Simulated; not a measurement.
# ZrSiS2: the cost of one run

Method: DFT PBE+D3(BJ), scalar-relativistic, plane waves, PAW.

24 further runs of the same task are left out: 24 set aside as unsound or not needed. Runs told in other sessions of the task aren't counted.

**1. The structure to begin with**

Symmetry: P3m1, No. 156, trigonal system. Conventional cell: a = 3.649 Å, b = 3.649 Å, c = 19.917 Å, α = 90.00°, β = 90.00°, γ = 120.00°. S (site symmetry 3m) is surrounded by 3 Zr at 2.56 Å. Zr (site symmetry 3m) is surrounded by 6 S at 2.56 Å and 1 Si at 2.63 Å. Around S (site symmetry 3m) lie 3 Si at 2.41 Å and 3 Zr at 2.56 Å. Around Si (site symmetry 3m) lie 3 S at 2.41 Å and 1 Zr at 2.63 Å.

Structure file:

```
S Zr Si
1.0
     3.64884    0.00000    0.00000
    -1.82442    3.15999    0.00000
     0.00000    0.00000   19.91715
S Zr Si
2 1 1
Direct
  0.66667 0.33333 0.20083
  0.33333 0.66667 0.34730
  0.00000 0.00000 0.27406
  0.00000 0.00000 0.40604
```

This is the geometry of the first run shown, built on a cell relaxed beforehand with the same method.

**2. The scan**

Atoms count from 1 in the order of the input.

Si is moved along a line over the surface and along the normal, above a rigid substrate.

The axes are (1) position of Si4 along the long diagonal of the hexagonal surface cell, from above S3: 9 values from 0.00 to 5.62 Å, periodic; (2) height of Si4 above the plane of S3: 8 values from 0.03 to 3.91 Å.

Nothing else is relaxed. Points are written as (first, second).

**3. Grid point (4.21 Å, 1.17 Å)**

The cell repeats along c, and a dipole correction in the vacuum removes the field between the copies.

input.yaml reads:

```yaml
crystal:
  lattice:
    - [3.6488371695, 0.0, 0.0]
    - [-1.8244185848, 3.159985683, 0.0]
    - [0.0, 0.0, 19.9171510574]
  atoms:
    - { symbol: S, position: [0.6666666667, 0.3333333333, 0.2008319357] }
    - { symbol: Zr, position: [0.0, 0.0, 0.2740640724] }
    - { symbol: S, position: [0.3333333333, 0.6666666667, 0.3472962091] }
    - { symbol: Si, position: [1.0, 0.0, 0.4060395502], spin: 2.0 }
basis:
  ecutwfc: 420
kpoints:
  mp_grid: { grid: [9, 9, 1] }
hamiltonian:
  xc: pbe
  pseudopotentials: { kind: paw, paw: { folder: soft_1 } }
  dispersion: d3bj
scf:
  occupations: { method: gaussian, width: 0.05 }
output:
  forces: true
  eigenvalues: true
  populations: true
  write_density: true
  write_potential: true
  elf: true
  volumetric_format: npy
magnetization:
  spin_polarized: true
efield:
  axis: 3
  dipole_correction: true
  ramp_width: 0.04
```

The run is started by

```
$ dft run input.yaml --threads 1 --pin off --max-ram 3072MiB --backend cpu --events-out ev --progress --plain --runs-dir out
```

Q: Estimate wall time and peak memory on 1 thread of Arm Neoverse V2, shared host.

About 22 s, with a peak of 0.43 GiB.
